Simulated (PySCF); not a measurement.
# C₂H₇BF₂Si: core binding energies at several levels of theory, part 3 of 4

PySCF 2.14.0. Atoms count from 0. Earlier steps stand in the parts before.

## (8) X-ray photoelectron lines: SCAN, X2C

What the job is given:

```
{"job": {"kind": "xps", "basis": "pcX-1"}, "charge": 0, "multiplicity": 1}
F     -1.555759     1.756764    -0.456465
B     -1.629210     0.804668     0.457529
F     -2.341616     1.082333     1.535215
C     -0.964232    -0.593686     0.248242
C      0.220773    -0.620396    -0.720971
Si     1.765604     0.220458    -0.033907
H     -0.706079    -1.022103     1.231508
H     -1.785778    -1.237524    -0.126196
H     -0.044266    -0.119199    -1.667102
H      0.490641    -1.655912    -0.987600
H      2.864165     0.238381    -1.046840
H      2.242842    -0.501213     1.187317
H      1.444335     1.628517     0.361072
```

Level: delta-SCF UKS SCAN, pcX-1 on the ionised atom, pcseg-1 elsewhere, spin-free X2C.

The log of the run:

```text
ground state, core basis on atom 0 (F), 133 functions
  cycle   1  E = -595.06147696  |g| = 7.45e-01
  cycle   2  E = -594.93357136  |g| = 1.16e+00
  cycle   3  E = -595.15832161  |g| = 8.89e-02
  cycle   4  E = -595.15968505  |g| = 3.99e-02
  cycle   5  E = -595.15999699  |g| = 8.31e-03
  cycle   6  E = -595.16000888  |g| = 4.99e-03
  cycle   7  E = -595.16001152  |g| = 1.26e-03
  cycle   8  E = -595.16001255  |g| = 5.36e-04
  cycle   9  E = -595.16001140  |g| = 5.83e-05
  E(ground) = -595.18883155 Eh
hole in F 1s of atom 0
  cycle   1  E = -568.79660659  |g| = 2.57e+00
  cycle   2  E = -568.76998150  |g| = 2.06e+00
  cycle   3  E = -569.60420289  |g| = 4.12e-01
  cycle   4  E = -569.60996647  |g| = 3.84e-01
  cycle   5  E = -569.65758875  |g| = 4.39e-02
  cycle   6  E = -569.65819867  |g| = 2.15e-02
  cycle   7  E = -569.65844713  |g| = 2.91e-03
  cycle   8  E = -569.65844840  |g| = 1.77e-03
  cycle   9  E = -569.65845184  |g| = 4.95e-04
  E(ion) = -569.69455539 Eh   <S^2> = 0.7561   hole on atom = 1.000   binding energy = 693.735 eV
ground state, core basis on atom 1 (B), 133 functions
  cycle   1  E = -595.16228803  |g| = 3.72e-02
  cycle   2  E = -595.16200493  |g| = 5.31e-02
  cycle   3  E = -595.16243726  |g| = 7.93e-03
  cycle   4  E = -595.16244599  |g| = 3.32e-03
  cycle   5  E = -595.16244851  |g| = 4.89e-04
  E(ground) = -595.19022583 Eh
hole in B 1s of atom 1
  cycle   1  E = -587.45673582  |g| = 1.16e+00
  cycle   2  E = -585.48019196  |g| = 1.88e+00
  cycle   3  E = -587.67909825  |g| = 4.47e-01
  cycle   4  E = -587.82024962  |g| = 1.06e-01
  cycle   5  E = -587.82370165  |g| = 8.32e-02
  cycle   6  E = -587.82656624  |g| = 3.67e-02
  cycle   7  E = -587.82705820  |g| = 1.58e-02
  cycle   8  E = -587.82715668  |g| = 5.53e-03
  cycle   9  E = -587.82717680  |g| = 2.81e-03
  cycle  10  E = -587.82718120  |g| = 2.48e-03
  cycle  11  E = -587.82718521  |g| = 6.54e-04
  cycle  12  E = -587.82718612  |g| = 2.01e-04
  E(ion) = -587.85868156 Eh   <S^2> = 0.7988   hole on atom = 1.000   binding energy = 199.501 eV
ground state, core basis on atom 3 (C), 133 functions
  cycle   1  E = -595.16284712  |g| = 3.02e-02
  cycle   2  E = -595.16274660  |g| = 3.37e-02
  cycle   3  E = -595.16300483  |g| = 4.85e-03
  cycle   4  E = -595.16301063  |g| = 3.40e-03
  cycle   5  E = -595.16301221  |g| = 6.37e-04
  cycle   6  E = -595.16301014  |g| = 1.10e-04
  E(ground) = -595.18905821 Eh
hole in C 1s of atom 3
  cycle   1  E = -583.91433955  |g| = 1.51e+00
  cycle   2  E = -583.29028560  |g| = 1.78e+00
  cycle   3  E = -584.41863620  |g| = 3.78e-01
  cycle   4  E = -584.45711088  |g| = 2.24e-01
  cycle   5  E = -584.47223154  |g| = 4.58e-02
  cycle   6  E = -584.47297616  |g| = 6.89e-03
  cycle   7  E = -584.47300869  |g| = 3.08e-03
  cycle   8  E = -584.47301642  |g| = 2.49e-03
  cycle   9  E = -584.47301892  |g| = 1.02e-03
  cycle  10  E = -584.47301915  |g| = 4.46e-04
  E(ion) = -584.49870477 Eh   <S^2> = 0.7682   hole on atom = 1.000   binding energy = 290.899 eV
ground state, core basis on atom 4 (C), 133 functions
  cycle   1  E = -595.16225609  |g| = 4.42e-02
  cycle   2  E = -595.16191828  |g| = 5.59e-02
  cycle   3  E = -595.16268459  |g| = 4.57e-03
  cycle   4  E = -595.16268825  |g| = 3.54e-03
  cycle   5  E = -595.16269098  |g| = 5.20e-04
  cycle   6  E = -595.16269001  |g| = 1.35e-04
  E(ground) = -595.18866383 Eh
hole in C 1s of atom 4
  cycle   1  E = -583.91443734  |g| = 1.51e+00
  cycle   2  E = -583.23194312  |g| = 1.81e+00
  cycle   3  E = -584.43820486  |g| = 3.40e-01
  cycle   4  E = -584.48096970  |g| = 1.17e-01
  cycle   5  E = -584.48407815  |g| = 6.84e-02
  cycle   6  E = -584.48558352  |g| = 1.02e-02
  cycle   7  E = -584.48562237  |g| = 5.50e-03
  cycle   8  E = -584.48563317  |g| = 2.21e-03
  cycle   9  E = -584.48563739  |g| = 1.01e-03
  cycle  10  E = -584.48563638  |g| = 4.19e-04
  E(ion) = -584.51073285 Eh   <S^2> = 0.7685   hole on atom = 1.000   binding energy = 290.561 eV
ground state, core basis on atom 5 (Si), 145 functions
  cycle   1  E = -595.26016136  |g| = 1.83e-01
  cycle   2  E = -595.25993092  |g| = 5.26e-02
  cycle   3  E = -595.25973283  |g| = 5.47e-02
  cycle   4  E = -595.26054269  |g| = 6.89e-03
  cycle   5  E = -595.26055029  |g| = 2.27e-03
  cycle   6  E = -595.26055067  |g| = 1.90e-04
  E(ground) = -595.24425580 Eh
hole in Si 1s of atom 5
  cycle   1  E = -526.33819820  |g| = 4.35e+00
  cycle   2  E = -526.67552150  |g| = 2.00e+00
  cycle   3  E = -527.21977531  |g| = 5.51e-01
  cycle   4  E = -527.36971149  |g| = 1.93e-01
  cycle   5  E = -527.39056398  |g| = 5.97e-02
  cycle   6  E = -527.39217216  |g| = 2.35e-02
  cycle   7  E = -527.39241933  |g| = 8.71e-03
  cycle   8  E = -527.39244401  |g| = 3.88e-03
  cycle   9  E = -527.39244924  |g| = 1.00e-03
  cycle  10  E = -527.39244805  |g| = 2.80e-04
  E(ion) = -527.38492647 Eh   <S^2> = 0.7523   hole on atom = 1.000   binding energy = 1846.546 eV
hole in Si 2p of atom 5
  cycle   1  E = -590.99411016  |g| = 1.23e+00
  cycle   2  E = -590.98887174  |g| = 9.74e-01
  cycle   3  E = -591.29728020  |g| = 1.59e-01
  cycle   4  E = -591.31071078  |g| = 6.82e-02
  cycle   5  E = -591.31287531  |g| = 2.75e-02
  cycle   6  E = -591.31327241  |g| = 5.90e-03
  cycle   7  E = -591.31328149  |g| = 3.55e-03
  cycle   8  E = -591.31328618  |g| = 8.19e-04
  cycle   9  E = -591.31328478  |g| = 2.57e-04
  E(ion) = -591.30880104 Eh   <S^2> = 0.7521   hole on atom = 1.002   binding energy = 107.089 eV
  2p3/2 = 106.888 eV   2p1/2 = 107.508 eV
```

It took 37 s on 1 thread of Arm Neoverse V1, shared host; peak memory 0.52 GiB.

The holes in one table. −ε is the ground-state orbital energy:

```
       hole  stands for               environment  ΔSCF (eV; 2p as the shell's mean)  −ε (eV)   ⟨S²⟩
  F1s on F0      F0, F2      fluorine bonded to B                             693.73    666.8  0.756
  B1s on B1          B1    boron bonded to C, 2 F                             199.50    182.8  0.799
  C1s on C3          C3       sp3 CH2 bonded to B                             290.90    273.7  0.768
  C1s on C4          C4      sp3 CH2 bonded to Si                             290.56    273.7  0.769
Si1s on Si5         Si5  silicon bonded to C, 3 H                            1846.55   1793.3  0.752
Si2p on Si5         Si5  silicon bonded to C, 3 H                             107.09     96.2  0.752
```

Each hole run stands for the others of its class of like atoms.

With the spin-orbit splitting: Si5 2p3/2 106.89, 2p1/2 107.51 eV. The table gives each 2p level as the mean over the whole 2p shell (two parts 2p3/2, one part 2p1/2), which differs a little from the single hole in the log.

## (9) Core holes by ΔSCF: SCAN, X2C

The job, as its differences from that of step 8:

```diff
@@ -1,2 +1,2 @@
-{"job": {"kind": "xps", "basis": "pcX-1"}, "charge": 0, "multiplicity": 1}
+{"job": {"kind": "xps", "basis": "def2-TZVP"}, "charge": 0, "multiplicity": 1}
 F     -1.555759     1.756764    -0.456465
```

Level: delta-SCF UKS SCAN, def2-TZVP on the ionised atom, pcseg-1 elsewhere, spin-free X2C.

The log of the run:

```text
ground state, core basis on atom 0 (F), 140 functions
  cycle   1  E = -595.11880050  |g| = 7.47e-01
  cycle   2  E = -594.97782888  |g| = 1.20e+00
  cycle   3  E = -595.21775157  |g| = 1.04e-01
  cycle   4  E = -595.21960850  |g| = 4.15e-02
  cycle   5  E = -595.21994837  |g| = 9.70e-03
  cycle   6  E = -595.21996015  |g| = 5.26e-03
  cycle   7  E = -595.21996853  |g| = 1.13e-03
  cycle   8  E = -595.21996700  |g| = 5.76e-04
  cycle   9  E = -595.21996729  |g| = 4.55e-05
  E(ground) = -595.24892203 Eh
hole in F 1s of atom 0
  cycle   1  E = -568.84969129  |g| = 2.46e+00
  cycle   2  E = -568.85771558  |g| = 1.83e+00
  cycle   3  E = -569.63407615  |g| = 4.46e-01
  cycle   4  E = -569.65618968  |g| = 3.66e-01
  cycle   5  E = -569.69898767  |g| = 4.61e-02
  cycle   6  E = -569.69963659  |g| = 2.25e-02
  cycle   7  E = -569.69990520  |g| = 2.92e-03
  cycle   8  E = -569.69990763  |g| = 1.85e-03
  cycle   9  E = -569.69991051  |g| = 5.34e-04
  cycle  10  E = -569.69991029  |g| = 2.11e-04
  E(ion) = -569.73688966 Eh   <S^2> = 0.7559   hole on atom = 1.000   binding energy = 694.218 eV
ground state, core basis on atom 1 (B), 140 functions
  cycle   1  E = -595.18346197  |g| = 1.07e-01
  cycle   2  E = -595.18004549  |g| = 1.82e-01
  cycle   3  E = -595.18519066  |g| = 9.05e-03
  cycle   4  E = -595.18520354  |g| = 4.41e-03
  cycle   5  E = -595.18520772  |g| = 1.20e-03
  cycle   6  E = -595.18520565  |g| = 2.45e-04
  E(ground) = -595.21305887 Eh
hole in B 1s of atom 1
  cycle   1  E = -587.48007402  |g| = 1.14e+00
  cycle   2  E = -585.53173768  |g| = 1.76e+00
  cycle   3  E = -587.66810577  |g| = 4.87e-01
  cycle   4  E = -587.83038409  |g| = 1.26e-01
  cycle   5  E = -587.83664193  |g| = 9.67e-02
  cycle   6  E = -587.84088182  |g| = 3.71e-02
  cycle   7  E = -587.84145356  |g| = 1.45e-02
  cycle   8  E = -587.84154636  |g| = 4.59e-03
  cycle   9  E = -587.84155984  |g| = 3.07e-03
  cycle  10  E = -587.84156374  |g| = 1.93e-03
  cycle  11  E = -587.84156644  |g| = 5.16e-04
  cycle  12  E = -587.84156724  |g| = 2.05e-04
  E(ion) = -587.87369160 Eh   <S^2> = 0.7841   hole on atom = 1.000   binding energy = 199.714 eV
ground state, core basis on atom 3 (C), 140 functions
  cycle   1  E = -595.18117560  |g| = 3.08e-02
  cycle   2  E = -595.18099476  |g| = 4.54e-02
  cycle   3  E = -595.18131626  |g| = 4.22e-03
  cycle   4  E = -595.18132155  |g| = 1.91e-03
  cycle   5  E = -595.18132067  |g| = 3.89e-04
  E(ground) = -595.20776170 Eh
hole in C 1s of atom 3
  cycle   1  E = -583.93135798  |g| = 1.47e+00
  cycle   2  E = -583.32766507  |g| = 1.66e+00
  cycle   3  E = -584.40533155  |g| = 4.19e-01
  cycle   4  E = -584.46100053  |g| = 2.26e-01
  cycle   5  E = -584.47664030  |g| = 3.88e-02
  cycle   6  E = -584.47722713  |g| = 7.98e-03
  cycle   7  E = -584.47727011  |g| = 3.00e-03
  cycle   8  E = -584.47727785  |g| = 2.18e-03
  cycle   9  E = -584.47728149  |g| = 1.10e-03
  cycle  10  E = -584.47728209  |g| = 5.23e-04
  cycle  11  E = -584.47728324  |g| = 1.70e-04
  E(ion) = -584.50289635 Eh   <S^2> = 0.7674   hole on atom = 1.000   binding energy = 291.294 eV
ground state, core basis on atom 4 (C), 140 functions
  cycle   1  E = -595.18181939  |g| = 2.00e-02
  cycle   2  E = -595.18177218  |g| = 2.33e-02
  cycle   3  E = -595.18191313  |g| = 3.04e-03
  cycle   4  E = -595.18191057  |g| = 1.78e-03
  cycle   5  E = -595.18191147  |g| = 3.97e-04
  E(ground) = -595.20816720 Eh
hole in C 1s of atom 4
  cycle   1  E = -583.93203024  |g| = 1.47e+00
  cycle   2  E = -583.27375544  |g| = 1.68e+00
  cycle   3  E = -584.42283676  |g| = 3.85e-01
  cycle   4  E = -584.48519031  |g| = 1.15e-01
  cycle   5  E = -584.48847649  |g| = 6.31e-02
  cycle   6  E = -584.48978765  |g| = 1.07e-02
  cycle   7  E = -584.48983150  |g| = 5.40e-03
  cycle   8  E = -584.48984621  |g| = 2.52e-03
  cycle   9  E = -584.48984863  |g| = 9.88e-04
  cycle  10  E = -584.48984896  |g| = 4.09e-04
  E(ion) = -584.51489336 Eh   <S^2> = 0.7675   hole on atom = 1.000   binding energy = 290.979 eV
ground state, core basis on atom 5 (Si), 142 functions
  cycle   1  E = -595.20667029  |g| = 3.99e-02
  cycle   2  E = -595.20667198  |g| = 2.82e-02
  cycle   3  E = -595.20678529  |g| = 8.69e-03
  cycle   4  E = -595.20680504  |g| = 1.17e-03
  cycle   5  E = -595.20680558  |g| = 6.68e-04
  cycle   6  E = -595.20680382  |g| = 2.06e-04
  E(ground) = -595.19140919 Eh
hole in Si 1s of atom 5
  cycle   1  E = -526.26521909  |g| = 2.95e+00
  cycle   2  E = -526.54663909  |g| = 1.57e+00
  cycle   3  E = -527.06664181  |g| = 4.45e-01
  cycle   4  E = -527.18911019  |g| = 1.31e-01
  cycle   5  E = -527.19781080  |g| = 5.31e-02
  cycle   6  E = -527.19937318  |g| = 1.01e-02
  cycle   7  E = -527.19940773  |g| = 5.68e-03
  cycle   8  E = -527.19941975  |g| = 1.84e-03
  cycle   9  E = -527.19942166  |g| = 5.86e-04
  cycle  10  E = -527.19942107  |g| = 3.65e-04
  E(ion) = -527.19242701 Eh   <S^2> = 0.7522   hole on atom = 1.000   binding energy = 1850.347 eV
hole in Si 2p of atom 5
  cycle   1  E = -590.93962353  |g| = 1.18e+00
  cycle   2  E = -590.92553551  |g| = 8.97e-01
  cycle   3  E = -591.23158752  |g| = 1.86e-01
  cycle   4  E = -591.25213934  |g| = 6.22e-02
  cycle   5  E = -591.25385213  |g| = 2.75e-02
  cycle   6  E = -591.25425865  |g| = 5.94e-03
  cycle   7  E = -591.25427195  |g| = 2.44e-03
  cycle   8  E = -591.25427432  |g| = 8.93e-04
  cycle   9  E = -591.25427595  |g| = 2.92e-04
  E(ion) = -591.25162880 Eh   <S^2> = 0.7520   hole on atom = 1.003   binding energy = 107.207 eV
  2p3/2 = 107.012 eV   2p1/2 = 107.623 eV
```

It took 42 s on 1 thread of Arm Neoverse V1, shared host; peak memory 0.52 GiB.

The holes in one table. −ε is the ground-state orbital energy:

```
       hole  stands for               environment  ΔSCF (eV; 2p as the shell's mean)  −ε (eV)   ⟨S²⟩
  F1s on F0      F0, F2      fluorine bonded to B                             694.22    667.2  0.756
  B1s on B1          B1    boron bonded to C, 2 F                             199.71    182.7  0.784
  C1s on C3          C3       sp3 CH2 bonded to B                             291.29    273.8  0.767
  C1s on C4          C4      sp3 CH2 bonded to Si                             290.98    273.7  0.768
Si1s on Si5         Si5  silicon bonded to C, 3 H                            1850.35   1794.2  0.752
Si2p on Si5         Si5  silicon bonded to C, 3 H                             107.22     96.2  0.752
```

Each hole run stands for the others of its class of like atoms.

With the spin-orbit splitting: Si5 2p3/2 107.01, 2p1/2 107.62 eV. The table gives each 2p level as the mean over the whole 2p shell (two parts 2p3/2, one part 2p1/2), which differs a little from the single hole in the log.

(Continued in part 4 of 4.)
